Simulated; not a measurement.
# AlZnNO: the cost of one run

Program: an electronic-structure code. Level of theory: DFT PBEsol, scalar-relativistic, plane waves, PAW, and further levels as typed in the inputs. These are calculated values, not measurements.

## Step 1: The structure to begin with

The structure is trigonal, space group P3m1 (No. 156). Conventional cell: a = 6.500 Å, b = 6.500 Å, c = 20.400 Å, α = 90.00°, β = 90.00°, γ = 120.00°. Around Zn (site symmetry m) lie 1 N at 1.94 Å and 3 O at 1.97 Å. N (site symmetry m) is surrounded by 1 Zn at 1.94 Å and 3 Al at 1.97 Å. Around Al (site symmetry 3m) lie 1 N at 1.94 Å and 3 O at 1.97 Å. N (site symmetry 3m) has 4 Al at 1.94 to 1.97 Å as nearest neighbours. Around Al (site symmetry 3m) lie 4 N at 1.94 to 1.97 Å. Al (site symmetry m) has 4 N at 1.94 to 1.97 Å as nearest neighbours. N (site symmetry m) has 4 Al at 1.94 to 1.97 Å as nearest neighbours. Only part of the 32 independent sites is listed.

Coordinates:

```cif
data_structure
_symmetry_space_group_name_H-M 'P3m1'
_symmetry_Int_Tables_number 156
_cell_length_a 6.5000
_cell_length_b 6.5000
_cell_length_c 20.4000
_cell_angle_alpha 90.000
_cell_angle_beta 90.000
_cell_angle_gamma 120.000
_cell_volume 746.43
loop_
_atom_site_label
_atom_site_type_symbol
_atom_site_symmetry_multiplicity
_atom_site_Wyckoff_symbol
_atom_site_fract_x
_atom_site_fract_y
_atom_site_fract_z
_atom_site_occupancy
Zn1 Zn 3 d 0.16667 0.83333 0.00000 1
N1 N 3 d 0.16667 0.83333 0.09500 1
Al1 Al 1 c 0.66667 0.33333 0.00000 1
N2 N 1 c 0.66667 0.33333 0.09500 1
Al2 Al 1 b 0.33333 0.66667 0.12500 1
N3 N 1 b 0.33333 0.66667 0.22000 1
Al3 Al 3 d 0.83333 0.66667 0.12500 1
N4 N 3 d 0.83333 0.66667 0.22000 1
Al4 Al 3 d 0.16667 0.83333 0.25000 1
N5 N 3 d 0.16667 0.83333 0.34500 1
Al5 Al 1 c 0.66667 0.33333 0.25000 1
N6 N 1 c 0.66667 0.33333 0.34500 1
Al6 Al 1 b 0.33333 0.66667 0.37500 1
N7 N 1 b 0.33333 0.66667 0.47000 1
Al7 Al 3 d 0.83333 0.66667 0.37500 1
N8 N 3 d 0.83333 0.66667 0.47000 1
Al8 Al 3 d 0.16667 0.83333 0.50000 1
O1 O 3 d 0.16667 0.83333 0.59500 1
Zn2 Zn 1 c 0.66667 0.33333 0.50000 1
O2 O 1 c 0.66667 0.33333 0.59500 1
Zn3 Zn 1 b 0.33333 0.66667 0.62500 1
O3 O 1 b 0.33333 0.66667 0.72000 1
Zn4 Zn 3 d 0.83333 0.66667 0.62500 1
O4 O 3 d 0.83333 0.66667 0.72000 1
Zn5 Zn 3 d 0.16667 0.83333 0.75000 1
O5 O 3 d 0.16667 0.83333 0.84500 1
Zn6 Zn 1 c 0.66667 0.33333 0.75000 1
O6 O 1 c 0.66667 0.33333 0.84500 1
Zn7 Zn 1 b 0.33333 0.66667 0.87500 1
O7 O 1 b 0.33333 0.66667 0.97000 1
Zn8 Zn 3 d 0.83333 0.66667 0.87500 1
O8 O 3 d 0.83333 0.66667 0.97000 1
```

## Step 2: Relaxing cell and atoms: Al16Zn16N16O16 interface cell, no spin

The input, input.yaml:

```yaml
crystal:
  lattice:
    - [6.5, 0.0, 0.0]
    - [-3.25, 5.6291651246, 0.0]
    - [0.0, 0.0, 20.4]
  atoms:
    - { symbol: Zn, position: [0.1666666667, 0.3333333333, 0.0] }
    - { symbol: "N", position: [0.1666666667, 0.3333333333, 0.095] }
    - { symbol: Zn, position: [0.6666666667, 0.3333333333, 0.0] }
    - { symbol: "N", position: [0.6666666667, 0.3333333333, 0.095] }
    - { symbol: Zn, position: [0.1666666667, 0.8333333333, 0.0] }
    - { symbol: "N", position: [0.1666666667, 0.8333333333, 0.095] }
    - { symbol: Al, position: [0.6666666667, 0.8333333333, 0.0] }
    - { symbol: "N", position: [0.6666666667, 0.8333333333, 0.095] }
    - { symbol: Al, position: [0.3333333333, 0.1666666667, 0.125] }
    - { symbol: "N", position: [0.3333333333, 0.1666666667, 0.22] }
    - { symbol: Al, position: [0.8333333333, 0.1666666667, 0.125] }
    - { symbol: "N", position: [0.8333333333, 0.1666666667, 0.22] }
    - { symbol: Al, position: [0.3333333333, 0.6666666667, 0.125] }
    - { symbol: "N", position: [0.3333333333, 0.6666666667, 0.22] }
    - { symbol: Al, position: [0.8333333333, 0.6666666667, 0.125] }
    - { symbol: "N", position: [0.8333333333, 0.6666666667, 0.22] }
    - { symbol: Al, position: [0.1666666667, 0.3333333333, 0.25] }
    - { symbol: "N", position: [0.1666666667, 0.3333333333, 0.345] }
    - { symbol: Al, position: [0.6666666667, 0.3333333333, 0.25] }
    - { symbol: "N", position: [0.6666666667, 0.3333333333, 0.345] }
    - { symbol: Al, position: [0.1666666667, 0.8333333333, 0.25] }
    - { symbol: "N", position: [0.1666666667, 0.8333333333, 0.345] }
    - { symbol: Al, position: [0.6666666667, 0.8333333333, 0.25] }
    - { symbol: "N", position: [0.6666666667, 0.8333333333, 0.345] }
    - { symbol: Al, position: [0.3333333333, 0.1666666667, 0.375] }
    - { symbol: "N", position: [0.3333333333, 0.1666666667, 0.47] }
    - { symbol: Al, position: [0.8333333333, 0.1666666667, 0.375] }
    - { symbol: "N", position: [0.8333333333, 0.1666666667, 0.47] }
    - { symbol: Al, position: [0.3333333333, 0.6666666667, 0.375] }
    - { symbol: "N", position: [0.3333333333, 0.6666666667, 0.47] }
    - { symbol: Al, position: [0.8333333333, 0.6666666667, 0.375] }
    - { symbol: "N", position: [0.8333333333, 0.6666666667, 0.47] }
    - { symbol: Al, position: [0.1666666667, 0.3333333333, 0.5] }
    - { symbol: O, position: [0.1666666667, 0.3333333333, 0.595] }
    - { symbol: Al, position: [0.6666666667, 0.3333333333, 0.5] }
    - { symbol: O, position: [0.6666666667, 0.3333333333, 0.595] }
    - { symbol: Al, position: [0.1666666667, 0.8333333333, 0.5] }
    - { symbol: O, position: [0.1666666667, 0.8333333333, 0.595] }
    - { symbol: Zn, position: [0.6666666667, 0.8333333333, 0.5] }
    - { symbol: O, position: [0.6666666667, 0.8333333333, 0.595] }
    - { symbol: Zn, position: [0.3333333333, 0.1666666667, 0.625] }
    - { symbol: O, position: [0.3333333333, 0.1666666667, 0.72] }
    - { symbol: Zn, position: [0.8333333333, 0.1666666667, 0.625] }
    - { symbol: O, position: [0.8333333333, 0.1666666667, 0.72] }
    - { symbol: Zn, position: [0.3333333333, 0.6666666667, 0.625] }
    - { symbol: O, position: [0.3333333333, 0.6666666667, 0.72] }
    - { symbol: Zn, position: [0.8333333333, 0.6666666667, 0.625] }
    - { symbol: O, position: [0.8333333333, 0.6666666667, 0.72] }
    - { symbol: Zn, position: [0.1666666667, 0.3333333333, 0.75] }
    - { symbol: O, position: [0.1666666667, 0.3333333333, 0.845] }
    - { symbol: Zn, position: [0.6666666667, 0.3333333333, 0.75] }
    - { symbol: O, position: [0.6666666667, 0.3333333333, 0.845] }
    - { symbol: Zn, position: [0.1666666667, 0.8333333333, 0.75] }
    - { symbol: O, position: [0.1666666667, 0.8333333333, 0.845] }
    - { symbol: Zn, position: [0.6666666667, 0.8333333333, 0.75] }
    - { symbol: O, position: [0.6666666667, 0.8333333333, 0.845] }
    - { symbol: Zn, position: [0.3333333333, 0.1666666667, 0.875] }
    - { symbol: O, position: [0.3333333333, 0.1666666667, 0.97] }
    - { symbol: Zn, position: [0.8333333333, 0.1666666667, 0.875] }
    - { symbol: O, position: [0.8333333333, 0.1666666667, 0.97] }
    - { symbol: Zn, position: [0.3333333333, 0.6666666667, 0.875] }
    - { symbol: O, position: [0.3333333333, 0.6666666667, 0.97] }
    - { symbol: Zn, position: [0.8333333333, 0.6666666667, 0.875] }
    - { symbol: O, position: [0.8333333333, 0.6666666667, 0.97] }
scf:
  occupations: { method: gaussian, width: 0.03 }
output:
  forces: true
  stress: true
  write_density: true
  write_potential: true
  elf: true
  volumetric_format: npy
kpoints:
  mp_grid: { grid: [3, 3, 1] }
hamiltonian:
  xc: pbesol
relax:
  f_tol: 0.02
  max_steps: 120
  cell: { fix: [a, b, angles] }
```

The run is started by

```bash
$ dft run input.yaml --threads 4 --pin off --max-ram 11776MiB --backend cpu --events-out ev --progress --plain --runs-dir out
```

Q: Estimate wall time and peak memory on 4 threads of Intel Xeon at 2.70GHz, shared host.

About 6 min, with a peak of 2.8 GiB.
